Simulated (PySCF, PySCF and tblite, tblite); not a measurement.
# C₆H₁₂O₂: conformers and averaged spectra, part 2 of 2

PySCF and tblite. Atoms count from 0.

## (7) Shieldings, conformer 1: KT2/def2-SVP

Job settings and geometry (Å):

```
{"job": {"xc": "KT2", "basis": "def2-SVP", "kind": "nmr", "pop": false}, "charge": 0, "multiplicity": 1}
C      2.819851    -0.642088     0.588737
O      1.640574    -0.058449     0.056342
C      0.481392    -0.558320     0.507484
O      0.422648    -1.448126     1.314168
C     -0.715296     0.140478    -0.128574
C     -2.001972    -0.471973     0.422248
C     -0.639686    -0.053465    -1.646752
C     -0.645054     1.632234     0.214888
H      2.850024    -0.515069     1.672891
H      2.851277    -1.709556     0.360882
H      3.653928    -0.126237     0.119812
H     -2.044848    -0.355611     1.502090
H     -2.867380     0.015114    -0.020189
H     -2.041875    -1.534716     0.197746
H      0.279566     0.373400    -2.039266
H     -0.668293    -1.111694    -1.897815
H     -1.485538     0.437098    -2.123237
H     -1.490270     2.152664    -0.229976
H     -0.678898     1.777513     1.292596
H      0.274701     2.067481    -0.167113
```

Standard output:

```text
coarse grid: 16128 points
cycle   1  E = -391.9928830691  dE =  8.392e-01  |g| = 1.047e+00  |ddm| = 4.490e+00
cycle   2  E = -391.2272018109  dE =  7.657e-01  |g| = 2.144e+00  |ddm| = 3.963e+00
cycle   3  E = -392.1630886245  dE = -9.359e-01  |g| = 5.370e-01  |ddm| = 3.269e+00
cycle   4  E = -392.2237989297  dE = -6.071e-02  |g| = 1.388e-01  |ddm| = 6.405e-01
cycle   5  E = -392.2265546390  dE = -2.756e-03  |g| = 6.450e-02  |ddm| = 1.445e-01
cycle   6  E = -392.2274948982  dE = -9.403e-04  |g| = 1.198e-02  |ddm| = 7.237e-02
cycle   7  E = -392.2275274210  dE = -3.252e-05  |g| = 3.929e-03  |ddm| = 1.734e-02
cycle   8  E = -392.2275311588  dE = -3.738e-06  |g| = 6.646e-04  |ddm| = 5.238e-03
final grid: 154128 points
cycle   9  E = -392.2999197298  dE = -1.596e-04  |g| = 1.653e-02  |ddm| = 9.331e-02
cycle  10  E = -392.2998537750  dE =  6.595e-05  |g| = 2.263e-02  |ddm| = 4.678e-02
cycle  11  E = -392.2999840811  dE = -1.303e-04  |g| = 5.627e-03  |ddm| = 2.974e-02
cycle  12  E = -392.2999902744  dE = -6.193e-06  |g| = 1.150e-03  |ddm| = 6.420e-03
cycle  13  E = -392.2999905491  dE = -2.747e-07  |g| = 2.972e-04  |ddm| = 1.340e-03
cycle  14  E = -392.2999905693  dE = -2.020e-08  |g| = 7.533e-05  |ddm| = 3.885e-04
cycle  15  E = -392.2999905703  dE = -1.020e-09  |g| = 3.422e-05  |ddm| = 9.660e-05
cycle  16  E = -392.2999905705  dE = -2.229e-10  |g| = 4.540e-06  |ddm| = 3.367e-05
converged SCF energy = -392.2999905705

GIAO shielding tensors (ppm)
atom      isotropic    diamagn.    paramagn.     s11        s22        s33       span
  0 C      145.225     241.902     -96.677    117.033    131.360    187.283     70.250
  1 O      170.722     402.953    -232.231      6.758    250.526    254.883    248.125
  2 C       30.256     263.468    -233.212    -49.883     57.738     82.914    132.797
  3 O      -39.897     398.602    -438.499   -290.565   -156.015    326.888    617.453
  4 C      155.032     254.159     -99.128    145.060    147.956    172.079     27.019
  5 C      167.328     246.710     -79.382    155.013    157.929    189.041     34.028
  6 C      165.867     248.035     -82.168    148.421    156.928    192.252     43.831
  7 C      165.875     248.027     -82.153    148.416    156.928    192.279     43.863
  8 H       27.922      28.915      -0.993     23.937     25.649     34.180     10.242
  9 H       27.915      28.918      -1.003     23.936     25.644     34.165     10.229
 10 H       28.203      28.455      -0.251     24.562     26.616     33.431      8.869
 11 H       30.318      31.820      -1.502     27.084     27.899     35.970      8.886
 12 H       31.123      30.592       0.532     27.760     29.267     36.343      8.584
 13 H       30.322      31.820      -1.498     27.093     27.898     35.976      8.883
 14 H       30.134      33.119      -2.985     26.057     29.386     34.958      8.901
 15 H       30.589      32.276      -1.687     27.389     28.099     36.279      8.890
 16 H       30.771      31.293      -0.522     27.535     28.655     36.123      8.589
 17 H       30.771      31.291      -0.520     27.538     28.652     36.123      8.585
 18 H       30.589      32.269      -1.680     27.385     28.101     36.280      8.896
 19 H       30.135      33.115      -2.981     26.056     29.388     34.962      8.906
```

Run time: 36 s. Hardware: 1 thread of Arm Neoverse V1, shared host; peak memory 0.79 GiB.

Key values: HOMO -6.13 eV, LUMO -0.48 eV; dipole 1.68 D.

## (8) Single-point energy, conformer 1: B97-D/6-31+G*

The job, as its differences from that of step 7:

```diff
@@ -1,2 +1,2 @@
-{"job": {"xc": "KT2", "basis": "def2-SVP", "kind": "nmr", "pop": false}, "charge": 0, "multiplicity": 1}
+{"job": {"xc": "B97-D", "basis": "6-31+G*", "kind": "sp"}, "charge": 0, "multiplicity": 1}
 C      2.819851    -0.642088     0.588737
```

Standard output:

```text
coarse grid: 16128 points
cycle   1  E = -385.8985953272  dE =  8.182e-01  |g| = 1.040e+00  |ddm| = 4.877e+00
cycle   2  E = -385.0966917837  dE =  8.019e-01  |g| = 2.185e+00  |ddm| = 1.061e+01
cycle   3  E = -386.0666202241  dE = -9.699e-01  |g| = 5.408e-01  |ddm| = 9.882e+00
cycle   4  E = -386.1274761395  dE = -6.086e-02  |g| = 1.393e-01  |ddm| = 9.513e-01
cycle   5  E = -386.1300185794  dE = -2.542e-03  |g| = 7.256e-02  |ddm| = 2.631e-01
cycle   6  E = -386.1311589435  dE = -1.140e-03  |g| = 1.176e-02  |ddm| = 1.234e-01
cycle   7  E = -386.1311894116  dE = -3.047e-05  |g| = 4.069e-03  |ddm| = 3.513e-02
cycle   8  E = -386.1311933404  dE = -3.929e-06  |g| = 7.718e-04  |ddm| = 7.767e-03
final grid: 154128 points
cycle   9  E = -386.0517383947  dE = -9.026e-05  |g| = 5.020e-03  |ddm| = 2.635e-01
cycle  10  E = -386.0517316543  dE =  6.740e-06  |g| = 7.276e-03  |ddm| = 3.063e-02
cycle  11  E = -386.0517443814  dE = -1.273e-05  |g| = 6.327e-04  |ddm| = 1.680e-02
cycle  12  E = -386.0517444524  dE = -7.107e-08  |g| = 2.939e-04  |ddm| = 1.190e-03
cycle  13  E = -386.0517444677  dE = -1.526e-08  |g| = 1.305e-04  |ddm| = 5.527e-04
cycle  14  E = -386.0517444708  dE = -3.074e-09  |g| = 4.319e-05  |ddm| = 2.465e-04
cycle  15  E = -386.0517444711  dE = -3.263e-10  |g| = 1.592e-05  |ddm| = 7.729e-05
converged SCF energy = -386.0517444711
```

Run time: 29 s. Hardware: 1 thread of Arm Neoverse V1, shared host; peak memory 0.6 GiB.

In short: HOMO -6.15 eV, LUMO -0.64 eV; dipole 1.87 D.

## (9) Averages: properties at KT2/def2-SVP

Job settings and geometry (Å):

```
{"job": {"study": "conf", "smiles": "COC(=O)C(C)(C)C", "search": {"seed": 2389, "n_embed": 90, "ff_keep": 18, "window": 3.0, "nmax": 6, "temps": [180, 230, 298.15, 330, 400], "t_ref": 298.15, "order": 0.002}, "level": {"nmr": {"xc": "KT2", "basis": "def2-SVP"}, "sp": {"xc": "B97-D", "basis": "6-31+G*"}, "change": "KT2/def2-SVP; energies B97-D/6-31+G*", "top": 4}, "kind": "conf"}, "charge": 0, "multiplicity": 1}
C      2.819851    -0.642088     0.588737
O      1.640574    -0.058449     0.056342
C      0.481392    -0.558320     0.507484
O      0.422648    -1.448126     1.314168
C     -0.715296     0.140478    -0.128574
C     -2.001972    -0.471973     0.422248
C     -0.639686    -0.053465    -1.646752
C     -0.645054     1.632234     0.214888
H      2.850024    -0.515069     1.672891
H      2.851277    -1.709556     0.360882
H      3.653928    -0.126237     0.119812
H     -2.044848    -0.355611     1.502090
H     -2.867380     0.015114    -0.020189
H     -2.041875    -1.534716     0.197746
H      0.279566     0.373400    -2.039266
H     -0.668293    -1.111694    -1.897815
H     -1.485538     0.437098    -2.123237
H     -1.490270     2.152664    -0.229976
H     -0.678898     1.777513     1.292596
H      0.274701     2.067481    -0.167113
```

Standard output:

```text
conformer  sym    E(xTB)   E(DFT)   G(298.15 K)  weight  dipole/D
    1     Cs      0.000    0.000    0.000   1.0000    1.873

mean shielding (ppm) by class
class atoms           180 K      230 K   298.15 K      330 K      400 K
  0 C  0            145.225    145.225    145.225    145.225    145.225
  1 O  1            170.722    170.722    170.722    170.722    170.722
  2 C  2             30.256     30.256     30.256     30.256     30.256
  3 O  3            -39.897    -39.897    -39.897    -39.897    -39.897
  4 C  4            155.032    155.032    155.032    155.032    155.032
  5 C  5,6,7        166.356    166.356    166.356    166.356    166.356
  6 H  8,9,10        28.013     28.013     28.013     28.013     28.013
  7 H  11,12,13      30.528     30.528     30.528     30.528     30.528
```

Run time: 65 s. Hardware: 1 thread of Arm Neoverse V1, shared host. This counts the runs that the step sums up.

Against the first level, at 298 K (shieldings, ppm; largest changes first):

```csv
atoms,KT3/pcSseg-1 in chloroform,KT2/def2-SVP,change
O1,144.2,170.7,+26.5
C2,10.4,30.3,+19.8
O3,-55.8,-39.9,+15.9
C0,131.7,145.2,+13.6
C4,142.1,155.0,+13.0
"C5, C6, C7",156.4,166.4,+9.9
"H8, H9, H10",27.84,28.01,+0.17
"H11, H12, H13 and 6 more",30.48,30.53,+0.05
```

Weights: from PBE0/def2-SVP in chloroform energies 1: 100 %; from B97-D/6-31+G* energies 1: 100 % (with a dispersion term where the level has one and the same thermal terms, so they don't follow from the SCF energies alone). Times: 98 s and 65 s.

## (10) Outcome

This closing draws on all 2 parts.

| quantity | value |
| --- | --- |
| conformers | 1; the first in weight is no. 1 (Cs), 100 % at 298 K |
| root-mean-square dipole | 2.11 D |
| averaged 13C shifts (KT3/pcSseg-1 in chloroform) | 174.9, 53.6, 43.2, 28.9 ppm |
| averaged 1H shifts (KT3/pcSseg-1 in chloroform) | 3.91, 1.27 ppm |

In words: The search found one conformer in the window, so the averages are its own values. Against 2 measured 13C shifts the average misses by 3.0 ppm. Against 1 measured 1H shift the average misses by 0.07 ppm. Vibration is missing from the shifts, so part of that gap is not the functional's. Going from KT3/pcSseg-1 in chloroform to KT2/def2-SVP moves O1 most, by 26.5 ppm of raw shielding.
